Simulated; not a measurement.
# C3H11BSi: the cost of one run

All numbers below are computed with an electronic-structure code (RKS PBE-D4/STO-3G).

**1. Starting point**

Bond lengths (14 of 15 bonds, heavy atoms first): B1–C2 1.610 Å, C2–Si3 1.865 Å, Si3–C4 1.814 Å, C4–C5 1.594 Å, B1–H6 1.123 Å, B1–H7 1.198 Å, C2–H8 1.075 Å, C2–H9 1.118 Å, Si3–H10 1.431 Å, Si3–H11 1.501 Å, C4–H12 1.084 Å, C4–H13 1.096 Å, C5–H14 1.153 Å, C5–H15 1.124 Å. Angles (14 of 27 angles, heavy atoms first): B1–C2–Si3 108.7°, C2–Si3–C4 112.9°, Si3–C4–C5 109.5°, B1–C2–H8 112.7°, B1–C2–H9 106.9°, Si3–C2–H8 109.2°, Si3–C2–H9 111.3°, C2–B1–H6 122.5°, C2–B1–H7 116.7°, C2–Si3–H10 110.0°, C2–Si3–H11 107.5°, C4–Si3–H10 111.3°, C4–Si3–H11 106.1°, Si3–C4–H12 112.7°.

As a file:

```xyz
16

B     0.5782    1.3647    1.7361
C     0.4106    1.5942    0.1517
Si    0.9556    0.0491   -0.7386
C     0.0110   -1.4195   -0.2461
C    -1.5166   -1.2346   -0.6605
H     1.5802    1.2148    2.2209
H    -0.4091    1.4814    2.4051
H    -0.6009    1.8255   -0.1287
H     1.0533    2.4676   -0.1195
H     0.8983    0.2547   -2.1540
H     2.3792   -0.2204   -0.3466
H     0.3573   -2.3234   -0.7349
H    -0.0442   -1.5550    0.8396
H    -1.9770   -0.3458   -0.0875
H    -2.1057   -2.1474   -0.3723
H    -1.5933   -1.0286   -1.7201
```

**2. Relaxing the start**

File input.yaml:

```yaml
crystal:
  periodic: [false, false, false]
  atoms:
    - { symbol: B, position_ang: [0.5782, 1.3647, 1.7361] }
    - { symbol: C, position_ang: [0.4106, 1.5942, 0.1517] }
    - { symbol: Si, position_ang: [0.9556, 0.0491, -0.7386] }
    - { symbol: C, position_ang: [0.011, -1.4195, -0.2461] }
    - { symbol: C, position_ang: [-1.5166, -1.2346, -0.6605] }
    - { symbol: H, position_ang: [1.5802, 1.2148, 2.2209] }
    - { symbol: H, position_ang: [-0.4091, 1.4814, 2.4051] }
    - { symbol: H, position_ang: [-0.6009, 1.8255, -0.1287] }
    - { symbol: H, position_ang: [1.0533, 2.4676, -0.1195] }
    - { symbol: H, position_ang: [0.8983, 0.2547, -2.154] }
    - { symbol: H, position_ang: [2.3792, -0.2204, -0.3466] }
    - { symbol: H, position_ang: [0.3573, -2.3234, -0.7349] }
    - { symbol: H, position_ang: [-0.0442, -1.555, 0.8396] }
    - { symbol: H, position_ang: [-1.977, -0.3458, -0.0875] }
    - { symbol: H, position_ang: [-2.1057, -2.1474, -0.3723] }
    - { symbol: H, position_ang: [-1.5933, -1.0286, -1.7201] }
basis:
  gaussian: { orbitals: STO-3G }
hamiltonian:
  xc: pbe
  dispersion: d4
relax:
  f_tol: 0.02
  max_steps: 40
scf:
  lower_state_search: "off"
```

Run with:

```console
$ dft run input.yaml --threads 1 --pin off --max-ram 2048MiB --backend cpu --events-out ev --progress --plain --runs-dir out
```

Q: Estimate wall time and peak memory on 1 thread of an Arm CPU, shared host.

About 25 s, with a peak of 0.12 GiB.
